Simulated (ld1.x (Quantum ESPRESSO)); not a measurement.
**Pseudopotential generation for iridium: TM, PBEsol**

Aim: build the potential from the settings below, then test how well it stands in for the atom: other configurations, scattering, ghost states and the plane-wave cutoff that it needs.

Method: ld1.x (Quantum ESPRESSO) 7.5, PBEsol, scalar-relativistic.

### 1 Settings

The settings as typed:

* element: iridium (Ir, Z = 77)
* type: norm-conserving Troullier–Martins (Kleinman–Bylander form)
* frozen core: [Xe] 4f14
* valence charge: 9
* reference configuration: 5d7 6s2 6p0
* partial waves: 6s (bound): rc 2.25 bohr; 5d (bound): rc 0.92 bohr; 6p (bound, empty): rc 2.75 bohr
* local potential: the p channel
* core correction: a·sin(br)/r model core inside 0.75 bohr

An earlier all-electron run gives the scale for the radii.

All-electron outer shells of the reference configuration (PBEsol, scalar-relativistic, ld1.x):

| shell | level (eV) | outermost node (bohr) | outermost maximum (bohr) |
| --- | --- | --- | --- |
| 4f | -62.24 | – | 0.39 |
| 5p | -54.72 | 0.54 | 1.01 |
| 5d | -7.18 | 0.59 | 1.31 |
| 6s | -6.37 | 1.17 | 2.38 |
| 6p | -1.18 | 1.39 | 3.43 |

### 2 Generation

Contents of Ir.in:

```
 &input
   title='Ir', zed=77., rel=1, dft='PBESOL', iswitch=3,
   config='[Xe] 4f14 5d7 6s2 6p0',
   nld=3, rlderiv=3.00, eminld=-3.0, emaxld=5.0, deld=0.02
 /
 &inputp
   pseudotype=2, tm=.true., lloc=1,
   nlcc=.true., rcore=0.75,
   file_pseudopw='Ir.UPF', file_wfcaegen='ae.wfc', file_wfcncgen='nc.wfc', file_beta='beta', file_chi='chi'
 /
3
6S  1  0   2.00   0.00  2.25  2.25  0.0
5D  3  2   7.00   0.00  0.92  0.92  0.0
6P  2  1   0.00   0.00  2.75  2.75  0.0
 &test
   configts(1)='5d7 6s2 6p0'
 /
```

On the command line:

```console
$ ld1.x < Ir.in > Ir.out
```

Output in Ir.out (without the banner and most projector matrices):

```text
     Program LD1 v.7.5
     --------------------------- All-electron run ----------------------------

     Ir
     scalar relativistic calculation

     atomic number is 77.00
     dft =PBESOL   lsd =0 sic =0 latt =0  beta=0.20 tr2=1.0E-14
     Exchange-correlation= PBESOL
                           (   1   4  10   8   0   0   0)
     mesh =1277 r(mesh) = 100.10249 a.u. xmin = -7.00 dx = 0.01250
     1 Ry =  13.60569312 eV, c = 137.03599908

     n l     nl                  e(Ry)          e(Ha)          e(eV)
     1 0     1S 1( 2.00)     -5594.0849     -2797.0425    -76111.4027
     2 0     2S 1( 2.00)      -978.6108      -489.3054    -13314.6788
     2 1     2P 1( 6.00)      -850.1712      -425.0856    -11567.1679
     3 0     3S 1( 2.00)      -228.8751      -114.4376     -3114.0044
     3 1     3P 1( 6.00)      -191.3276       -95.6638     -2603.1449
     4 0     4S 1( 2.00)       -48.8016       -24.4008      -663.9799
     4 1     4P 1( 6.00)       -36.4881       -18.2440      -496.4457
     3 2     3D 1(10.00)      -150.0091       -75.0045     -2040.9777
     5 0     5S 1( 2.00)        -7.2056        -3.6028       -98.0372
     5 1     5P 1( 6.00)        -4.0218        -2.0109       -54.7200
     4 2     4D 1(10.00)       -21.3754       -10.6877      -290.8272
     4 3     4F 1(14.00)        -4.5746        -2.2873       -62.2412
     5 2     5D 1( 7.00)        -0.5274        -0.2637        -7.1757
     6 0     6S 1( 2.00)        -0.4685        -0.2343        -6.3746
     6 1     6P 1( 0.00)        -0.0864        -0.0432        -1.1753

     final scf error:  1.5E-15 reached in  29 iterations

     Etot =  -35645.010091 Ry,  -17822.505046 Ha, -484975.068666 eV

     Ekin =   39636.312895 Ry,   19818.156447 Ha,  539279.509771 eV
     Encl =  -88470.956069 Ry,  -44235.478034 Ha,-1203708.678568 eV
     Eh   =   13871.630101 Ry,    6935.815050 Ha,  188733.142268 eV
     Exc  =    -681.997018 Ry,    -340.998509 Ha,   -9279.042137 eV

     normalization and overlap integrals

     s(1S/1S) =  1.000000  <r> =   0.0174  <r2> =    0.0004  r(max) =   0.0108
     s(2S/2S) =  1.000000  <r> =   0.0736  <r2> =    0.0064  r(max) =   0.0620
     s(2P/2P) =  1.000000  <r> =   0.0662  <r2> =    0.0054  r(max) =   0.0514
     s(3S/3S) =  1.000000  <r> =   0.1905  <r2> =    0.0415  r(max) =   0.1749
     s(3P/3P) =  1.000000  <r> =   0.1914  <r2> =    0.0425  r(max) =   0.1749
     s(4S/4S) =  1.000000  <r> =   0.4234  <r2> =    0.2023  r(max) =   0.3990
     s(4P/4P) =  1.000000  <r> =   0.4507  <r2> =    0.2309  r(max) =   0.4195
     s(3D/3D) =  1.000000  <r> =   0.1733  <r2> =    0.0352  r(max) =   0.1414
     s(5S/5S) =  1.000000  <r> =   0.9773  <r2> =    1.0723  r(max) =   0.8880
     s(5P/5P) =  1.000000  <r> =   1.1336  <r2> =    1.4553  r(max) =   1.0062
     s(4D/4D) =  1.000000  <r> =   0.4785  <r2> =    0.2649  r(max) =   0.4247
     s(4F/4F) =  1.000000  <r> =   0.5352  <r2> =    0.3511  r(max) =   0.3940
     s(5D/5D) =  1.000000  <r> =   1.7201  <r2> =    3.5669  r(max) =   1.3083
     s(6S/6S) =  1.000000  <r> =   2.8841  <r2> =    9.5335  r(max) =   2.3838
     s(6P/6P) =  1.000000  <r> =   4.6016  <r2> =   25.3531  r(max) =   3.4253

     ------------------------ End of All-electron run ------------------------

     --------------------- Generating NC pseudopotential ---------------------

      Generating local pot.: lloc=1, matching radius rcloc =   2.7500

      Computing core charge for nlcc:

       r > 0.75 : true rho core
       r < 0.75 : rho core = a sin(br)/r    a=  53.74  b=   3.27

      Integrated core pseudo-charge :  22.99

      Wfc   6S  rcut= 2.239  Using Troullier-Martins method

      Wfc   5D  rcut= 0.910  Using Troullier-Martins method

     ------------------- End of pseudopotential generation -------------------

     [... the all-electron block is printed once more ...]


     Computing logarithmic derivative in   3.00406
     Computing logarithmic derivative in   3.00406
     Computing the partial wave expansion
     R is outside the sphere for l=    0 j= 0.00
       no projector for channel:   1
     R is outside the sphere for l=    2 j= 0.00

     ---------------------- Testing the pseudopotential ----------------------

     Ir
     scalar relativistic calculation

     atomic number is 77.00   valence charge is  9.00
     dft =PBESOL   lsd =0 sic =0 latt =0  beta=0.20 tr2=1.0E-14
     mesh =1277 r(mesh) = 100.10249 xmin = -7.00 dx = 0.01250

     n l     nl             e AE (Ry)        e PS (Ry)    De AE-PS (Ry)
     3 2     5D   1( 7.00)       -0.52741       -0.52713       -0.00028
     1 0     6S   1( 2.00)       -0.46853       -0.46853        0.00000
     2 1     6P   1( 0.00)       -0.08638       -0.08638        0.00000

     eps = 6.3E-17  iter =  7

     Etot =  -35645.010091 Ry,  -17822.505046 Ha, -484975.068666 eV
     Etotps =   -97.137707 Ry,     -48.568854 Ha,   -1321.625833 eV

     Ekin =      37.443289 Ry,      18.721645 Ha,     509.441902 eV
     Encl =     -65.912354 Ry,     -32.956177 Ha,    -896.783258 eV
     Ehrt =      37.508673 Ry,      18.754336 Ha,     510.331488 eV
     Ecxc =     -67.067193 Ry,     -33.533596 Ha,    -912.495645 eV
     (Ecc =     -56.202786 Ry,     -28.101393 Ha,    -764.677865 eV)
     Epseu=     -39.110122 Ry,     -19.555061 Ha,    -532.120319 eV

     ---------------------- End of pseudopotential test ----------------------
```

Run time: 1.9 s. Hardware: 1 thread of Neoverse-V1, shared host. This counts the later configuration tests of the new file too.

Partial waves on a coarse radial grid (AE all-electron, PS pseudo):

```csv
r (bohr),6p AE,6p PS
0.138,-0.0815,0.0013
0.275,0.0792,0.0053
0.413,0.0982,0.0120
0.550,-0.0249,0.0215
0.688,-0.1394,0.0338
0.825,-0.1929,0.0491
0.963,-0.1894,0.0676
1.100,-0.1469,0.0891
1.238,-0.0822,0.1141
1.375,-0.0088,0.1422
1.513,0.0660,0.1737
1.650,0.1366,0.2078
1.788,0.2015,0.2443
1.925,0.2587,0.2817
2.062,0.3085,0.3192
2.200,0.3514,0.3553
2.338,0.3874,0.3884
2.475,0.4170,0.4172
2.613,0.4412,0.4412
2.750,0.4601,0.4601
2.888,0.4747,0.4747
3.025,0.4852,0.4852
3.162,0.4921,0.4921
3.300,0.4961,0.4961
3.438,0.4973,0.4973
3.575,0.4962,0.4962
```

### 3 Transferability test

Contents of Ir.test.in:

```
 &input
   title='Ir', zed=77., rel=1, dft='PBESOL', iswitch=2,
   config='[Xe] 4f14 5d7 6s2 6p0'
 /
 &test
   file_pseudo='Ir.UPF', nconf=8,
   configts(1)='5d7 6s2 6p0',
   configts(2)='5d7 6s1 6p0',
   configts(3)='5d7 6s0 6p0',
   configts(4)='5d6 6s0 6p0',
   configts(5)='5d8 6s0 6p0',
   configts(6)='5d7 6s1 6p1',
   configts(7)='5d7 6s0 6p1',
   configts(8)='5d6 6s2 6p1'
 /
```

On the command line:

```console
$ ld1.x < Ir.test.in > Ir.test.out
```

Ir.test.out, the pseudopotential blocks:

```text
     ---------------------- Testing the pseudopotential ----------------------

     Ir
     scalar relativistic calculation

     atomic number is 77.00   valence charge is  9.00
     dft =PBESOL   lsd =0 sic =0 latt =0  beta=0.20 tr2=1.0E-14
     mesh =1277 r(mesh) = 100.10249 xmin = -7.00 dx = 0.01250

     n l     nl             e AE (Ry)        e PS (Ry)    De AE-PS (Ry)
     3 2     5D   1( 7.00)       -0.52741       -0.52713       -0.00028
     1 0     6S   1( 2.00)       -0.46853       -0.46853        0.00000
     2 1     6P   1( 0.00)       -0.08638       -0.08639        0.00000

     eps = 1.7E-15  iter = 12

     Etot =  -35645.010091 Ry,  -17822.505046 Ha, -484975.068666 eV
     Etotps =   -97.137708 Ry,     -48.568854 Ha,   -1321.625848 eV

     Ekin =      37.443288 Ry,      18.721644 Ha,     509.441891 eV
     Encl =     -65.912354 Ry,     -32.956177 Ha,    -896.783262 eV
     Ehrt =      37.508673 Ry,      18.754336 Ha,     510.331493 eV
     Ecxc =     -67.067193 Ry,     -33.533596 Ha,    -912.495647 eV
     (Ecc =     -56.202786 Ry,     -28.101393 Ha,    -764.677865 eV)
     Epseu=     -39.110122 Ry,     -19.555061 Ha,    -532.120323 eV

     ---------------------- End of pseudopotential test ----------------------

     ---------------------- Testing the pseudopotential ----------------------

     Ir
     scalar relativistic calculation

     atomic number is 77.00   valence charge is  9.00
     dft =PBESOL   lsd =0 sic =0 latt =0  beta=0.20 tr2=1.0E-14
     mesh =1277 r(mesh) = 100.10249 xmin = -7.00 dx = 0.01250

     n l     nl             e AE (Ry)        e PS (Ry)    De AE-PS (Ry)
     3 2     5D   1( 7.00)       -1.12932       -1.12841       -0.00091
     1 0     6S   1( 1.00)       -1.00062       -1.00252        0.00190
     2 1     6P   1( 0.00)       -0.52641       -0.52778        0.00138

     eps = 1.6E-15  iter =  7

     Etot =  -35644.280376 Ry,  -17822.140188 Ha, -484965.140391 eV
     Etotps =   -96.406941 Ry,     -48.203470 Ha,   -1311.683250 eV
     dEtot_ae =       0.729715 Ry
     dEtot_ps =       0.730767 Ry,   Delta E=      -0.001053 Ry

     Ekin =      38.200531 Ry,      19.100265 Ha,     519.744696 eV
     Encl =     -60.253826 Ry,     -30.126913 Ha,    -819.795064 eV
     Ehrt =      32.347311 Ry,      16.173656 Ha,     440.107592 eV
     Ecxc =     -66.667819 Ry,     -33.333910 Ha,    -907.061892 eV
     (Ecc =     -56.202786 Ry,     -28.101393 Ha,    -764.677865 eV)
     Epseu=     -40.033137 Ry,     -20.016569 Ha,    -544.678581 eV

     ---------------------- End of pseudopotential test ----------------------

     ---------------------- Testing the pseudopotential ----------------------

     Ir
     scalar relativistic calculation

     atomic number is 77.00   valence charge is  9.00
     dft =PBESOL   lsd =0 sic =0 latt =0  beta=0.20 tr2=1.0E-14
     mesh =1277 r(mesh) = 100.10249 xmin = -7.00 dx = 0.01250

     n l     nl             e AE (Ry)        e PS (Ry)    De AE-PS (Ry)
     3 2     5D   1( 7.00)       -1.79637       -1.79843        0.00206
     1 0     6S   1( 0.00)       -1.57837       -1.58526        0.00690  !
     2 1     6P   1( 0.00)       -1.02518       -1.03105        0.00587  !

     eps = 2.5E-15  iter =  7

     Etot =  -35642.994466 Ry,  -17821.497233 Ha, -484947.644695 eV
     Etotps =   -95.116576 Ry,     -47.558288 Ha,   -1294.126939 eV
     dEtot_ae =       2.015625 Ry
     dEtot_ps =       2.021133 Ry,   Delta E=      -0.005508 Ry

     Ekin =      39.003869 Ry,      19.501935 Ha,     530.674676 eV
     Encl =     -54.027848 Ry,     -27.013924 Ha,    -735.086315 eV
     Ehrt =      27.206089 Ry,      13.603045 Ha,     370.157698 eV
     Ecxc =     -66.225156 Ry,     -33.112578 Ha,    -901.039148 eV
     (Ecc =     -56.202786 Ry,     -28.101393 Ha,    -764.677865 eV)
     Epseu=     -41.073530 Ry,     -20.536765 Ha,    -558.833851 eV

     ---------------------- End of pseudopotential test ----------------------

     ---------------------- Testing the pseudopotential ----------------------

     Ir
     scalar relativistic calculation

     atomic number is 77.00   valence charge is  9.00
     dft =PBESOL   lsd =0 sic =0 latt =0  beta=0.20 tr2=1.0E-14
     mesh =1277 r(mesh) = 100.10249 xmin = -7.00 dx = 0.01250

     n l     nl             e AE (Ry)        e PS (Ry)    De AE-PS (Ry)
     3 2     5D   1( 6.00)       -2.71335       -2.74299        0.02965  !
     1 0     6S   1( 0.00)       -2.30629       -2.32469        0.01840  !
     2 1     6P   1( 0.00)       -1.65218       -1.66451        0.01233  !

     eps = 3.3E-15  iter =  7

     Etot =  -35640.747362 Ry,  -17820.373681 Ha, -484917.071282 eV
     Etotps =   -92.853985 Ry,     -46.426992 Ha,   -1263.342822 eV
     dEtot_ae =       4.262729 Ry
     dEtot_ps =       4.283723 Ry,   Delta E=      -0.020994 Ry

     Ekin =      35.752271 Ry,      17.876136 Ha,     486.434432 eV
     Encl =     -46.726984 Ry,     -23.363492 Ha,    -635.752998 eV
     Ehrt =      20.887273 Ry,      10.443637 Ha,     284.185833 eV
     Ecxc =     -65.123353 Ry,     -32.561676 Ha,    -886.048356 eV
     (Ecc =     -56.202786 Ry,     -28.101393 Ha,    -764.677865 eV)
     Epseu=     -37.643193 Ry,     -18.821597 Ha,    -512.161732 eV

     ---------------------- End of pseudopotential test ----------------------

     ---------------------- Testing the pseudopotential ----------------------

     Ir
     scalar relativistic calculation

     atomic number is 77.00   valence charge is  9.00
     dft =PBESOL   lsd =0 sic =0 latt =0  beta=0.20 tr2=1.0E-14
     mesh =1277 r(mesh) = 100.10249 xmin = -7.00 dx = 0.01250

     n l     nl             e AE (Ry)        e PS (Ry)    De AE-PS (Ry)
     3 2     5D   1( 8.00)       -0.97800       -0.96482       -0.01318  !
     1 0     6S   1( 0.00)       -0.92194       -0.92720        0.00526  !
     2 1     6P   1( 0.00)       -0.47787       -0.48355        0.00568  !

     eps = 5.7E-16  iter =  9

     Etot =  -35644.372290 Ry,  -17822.186145 Ha, -484966.390937 eV
     Etotps =   -96.487740 Ry,     -48.243870 Ha,   -1312.782576 eV
     dEtot_ae =       0.637801 Ry
     dEtot_ps =       0.649969 Ry,   Delta E=      -0.012167 Ry

     Ekin =      41.242627 Ry,      20.621313 Ha,     561.134522 eV
     Encl =     -60.879384 Ry,     -30.439692 Ha,    -828.306217 eV
     Ehrt =      33.630512 Ry,      16.815256 Ha,     457.566429 eV
     Ecxc =     -67.125369 Ry,     -33.562684 Ha,    -913.287167 eV
     (Ecc =     -56.202786 Ry,     -28.101393 Ha,    -764.677865 eV)
     Epseu=     -43.356126 Ry,     -21.678063 Ha,    -589.890143 eV

     ---------------------- End of pseudopotential test ----------------------

     ---------------------- Testing the pseudopotential ----------------------

     Ir
     scalar relativistic calculation

     atomic number is 77.00   valence charge is  9.00
     dft =PBESOL   lsd =0 sic =0 latt =0  beta=0.20 tr2=1.0E-14
     mesh =1277 r(mesh) = 100.10249 xmin = -7.00 dx = 0.01250

     n l     nl             e AE (Ry)        e PS (Ry)    De AE-PS (Ry)
     3 2     5D   1( 7.00)       -0.65808       -0.65885        0.00077
     1 0     6S   1( 1.00)       -0.56426       -0.56490        0.00064
     2 1     6P   1( 1.00)       -0.15490       -0.15486       -0.00004

     eps = 2.2E-15  iter = 18

     Etot =  -35644.614280 Ry,  -17822.307140 Ha, -484969.683379 eV
     Etotps =   -96.741461 Ry,     -48.370731 Ha,   -1316.234633 eV
     dEtot_ae =       0.395811 Ry
     dEtot_ps =       0.396247 Ry,   Delta E=      -0.000436 Ry

     Ekin =      38.059301 Ry,      19.029650 Ha,     517.823167 eV
     Encl =     -64.663240 Ry,     -32.331620 Ha,    -879.788198 eV
     Ehrt =      36.348886 Ry,      18.174443 Ha,     494.551795 eV
     Ecxc =     -66.914494 Ry,     -33.457247 Ha,    -910.418070 eV
     (Ecc =     -56.202786 Ry,     -28.101393 Ha,    -764.677865 eV)
     Epseu=     -39.571915 Ry,     -19.785957 Ha,    -538.403327 eV

     ---------------------- End of pseudopotential test ----------------------

     ---------------------- Testing the pseudopotential ----------------------

     Ir
     scalar relativistic calculation

     atomic number is 77.00   valence charge is  9.00
     dft =PBESOL   lsd =0 sic =0 latt =0  beta=0.20 tr2=1.0E-14
     mesh =1277 r(mesh) = 100.10249 xmin = -7.00 dx = 0.01250

     n l     nl             e AE (Ry)        e PS (Ry)    De AE-PS (Ry)
     3 2     5D   1( 7.00)       -1.23997       -1.24147        0.00150
     1 0     6S   1( 0.00)       -1.07966       -1.08224        0.00258
     2 1     6P   1( 1.00)       -0.59095       -0.59207        0.00112

     eps = 7.8E-15  iter =  9

     Etot =  -35643.798999 Ry,  -17821.899499 Ha, -484958.590918 eV
     Etotps =   -95.924498 Ry,     -47.962249 Ha,   -1305.119283 eV
     dEtot_ae =       1.211092 Ry
     dEtot_ps =       1.213210 Ry,   Delta E=      -0.002118 Ry

     Ekin =      38.787918 Ry,      19.393959 Ha,     527.736515 eV
     Encl =     -59.262893 Ry,     -29.631446 Ha,    -806.312731 eV
     Ehrt =      31.433870 Ry,      15.716935 Ha,     427.679588 eV
     Ecxc =     -66.516150 Ry,     -33.258075 Ha,    -904.998321 eV
     (Ecc =     -56.202786 Ry,     -28.101393 Ha,    -764.677865 eV)
     Epseu=     -40.367244 Ry,     -20.183622 Ha,    -549.224334 eV

     ---------------------- End of pseudopotential test ----------------------

     ---------------------- Testing the pseudopotential ----------------------

     Ir
     scalar relativistic calculation

     atomic number is 77.00   valence charge is  9.00
     dft =PBESOL   lsd =0 sic =0 latt =0  beta=0.20 tr2=1.0E-14
     mesh =1277 r(mesh) = 100.10249 xmin = -7.00 dx = 0.01250

     n l     nl             e AE (Ry)        e PS (Ry)    De AE-PS (Ry)
     3 2     5D   1( 6.00)       -0.79558       -0.81271        0.01713  !
     1 0     6S   1( 2.00)       -0.62097       -0.62093       -0.00004
     2 1     6P   1( 1.00)       -0.17662       -0.17451       -0.00211

     eps = 6.3E-15  iter = 13

     Etot =  -35644.480581 Ry,  -17822.240291 Ha, -484967.864315 eV
     Etotps =   -96.599395 Ry,     -48.299698 Ha,   -1314.301729 eV
     dEtot_ae =       0.529510 Ry
     dEtot_ps =       0.538313 Ry,   Delta E=      -0.008803 Ry

     Ekin =      34.650199 Ry,      17.325099 Ha,     471.439968 eV
     Encl =     -64.229632 Ry,     -32.114816 Ha,    -873.888667 eV
     Ehrt =      35.246088 Ry,      17.623044 Ha,     479.547455 eV
     Ecxc =     -66.474052 Ry,     -33.237026 Ha,    -904.425549 eV
     (Ecc =     -56.202786 Ry,     -28.101393 Ha,    -764.677865 eV)
     Epseu=     -35.791998 Ry,     -17.895999 Ha,    -486.974936 eV

     ---------------------- End of pseudopotential test ----------------------
```

The tests as a table, with energies relative to 5d7 6s2 6p0.

```csv
valence configuration,charge,ΔE all-electron (eV),error AE − PS (meV)
5d7 6s1 6p0,+1,9.928,-14
5d7 6s0 6p0,+2,27.424,-75
5d6 6s0 6p0,+3,57.997,-286
5d8 6s0 6p0,+1,8.678,-166
5d7 6s1 6p1,0,5.385,-5.9
5d7 6s0 6p1,+1,16.478,-29
5d6 6s2 6p1,0,7.204,-120
```

### 4 Logarithmic derivatives

Taken from the files of the generation run. The phase is arctan(r·u′/u) with u = r·R, unwrapped, with energies in Ry. A pole is an energy at which the radial function vanishes at the test radius. The pseudo phase is shifted by a multiple of π to meet the all-electron one at the reference energy. Levels narrower than the energy grid can be missing from the poles. The last column is the largest difference on the grid between −1 and +1 Ry.

| channel | radius (bohr) | reference (Ry) | poles AE | poles PS | window around the reference with phases within 0.05 rad (Ry) | largest difference near zero (rad) |
| --- | --- | --- | --- | --- | --- | --- |
| s | 3.00 | -0.47 | 0.69 | 0.63, 3.36 | below 1.4 | 0.018 |
| p | 3.00 | -0.09 | 2.00 | 1.80 | below 2.5 | 0.015 |
| d | 3.00 | -0.53 | -0.32, 4.29 | -0.32 | below 0.6 | 0.082 |

Phases (rad) along the scan:

```csv
E (Ry),d AE,d PS,s AE,s PS
-3.00,1.376,1.378,1.343,1.342
-2.52,1.357,1.359,1.310,1.309
-2.04,1.329,1.333,1.258,1.257
-1.56,1.282,1.288,1.161,1.158
-1.08,1.166,1.176,0.899,0.895
-0.60,-0.613,-0.602,-0.285,-0.286
-0.12,-1.695,-1.682,-1.269,-1.271
0.36,-1.842,-1.810,-1.496,-1.504
0.84,-2.001,-1.920,-1.596,-1.615
1.32,-2.362,-2.095,-1.666,-1.710
1.80,-3.442,-2.506,-1.732,-1.874
2.28,-4.237,-3.475,-1.815,-3.092
2.76,-4.483,-4.159,-1.960,-4.519
3.24,-4.593,-4.410,-2.334,-4.689
3.72,-4.658,-4.527,-3.483,-4.771
4.20,-4.705,-4.595,-4.228,-4.842
4.68,-4.743,-4.641,-4.452,-4.934
```

### 5 Plane-wave convergence, by spherical Bessel functions

A separate test, outside the generator: the pseudo-atom's Hamiltonian at the reference potential is diagonalised in spherical Bessel functions j_l(qr) that vanish at 20 bohr, with q² up to the cutoff.

All-electron valence levels (Ry): 6s -0.4685, 5d -0.5274, 6p -0.0864. The lowest levels of each channel (Ry) by cutoff; the last column sums, over occupied levels, occupation times the distance from the level at 400 Ry. A positive value at high cutoff is not a bound level.

```csv
cutoff (Ry),s #1,d #1,p #1,f #1,Σ f·Δε (mRy)
8,-0.4632,0.0611,-0.0861,0.1141,4122.1
18,-0.4678,0.0503,-0.0863,0.1141,4036.9
35,-0.4685,0.0389,-0.0864,0.1141,3955.6
55,-0.4685,0.0364,-0.0864,0.1141,3938.0
90,-0.4685,-0.0101,-0.0864,0.1141,3612.5
140,-0.4685,-0.2822,-0.0864,0.1141,1707.9
230,-0.4685,-0.4977,-0.0864,0.1141,199.3
400,-0.4685,-0.5262,-0.0864,0.1141,0.0
```

The sum stays within 10 mRy only somewhere over 300 Ry and within 1 mRy only somewhere over 300 Ry. The sum leaves out empty levels, which can need more. Ghost test: no level below the all-electron spectrum of its channel (s, d, p, f tested).

### 6 Results

```
                                                quantity                        value
               cutoffs for 10 and 1 mRy, occupied levels  over 300 Ry and over 300 Ry
                                            bound ghosts                   none found
                            largest test error (AE − PS)    -286 meV, for 5d6 6s0 6p0
largest phase difference near zero energy, channels read                    0.082 rad
```

By total energies transferability is poor: the largest error is 286 meV on 58.0 eV, for 5d6 6s0 6p0. That test lies far up in energy; among those under 40 eV, nearer to bonding, the largest error is 166 meV. The potential is very hard: the looser tolerance needs over 300 Ry. The slowest occupied level is 5d: taken alone it needs over 300 Ry to come within 1 mRy, against 18 Ry for 6s. The Bessel-basis test finds no level below the valence levels. Of the channels read, d scatters worst near zero energy, by up to 0.08 rad. These are tests on the free atom; a crystal test is still owed.
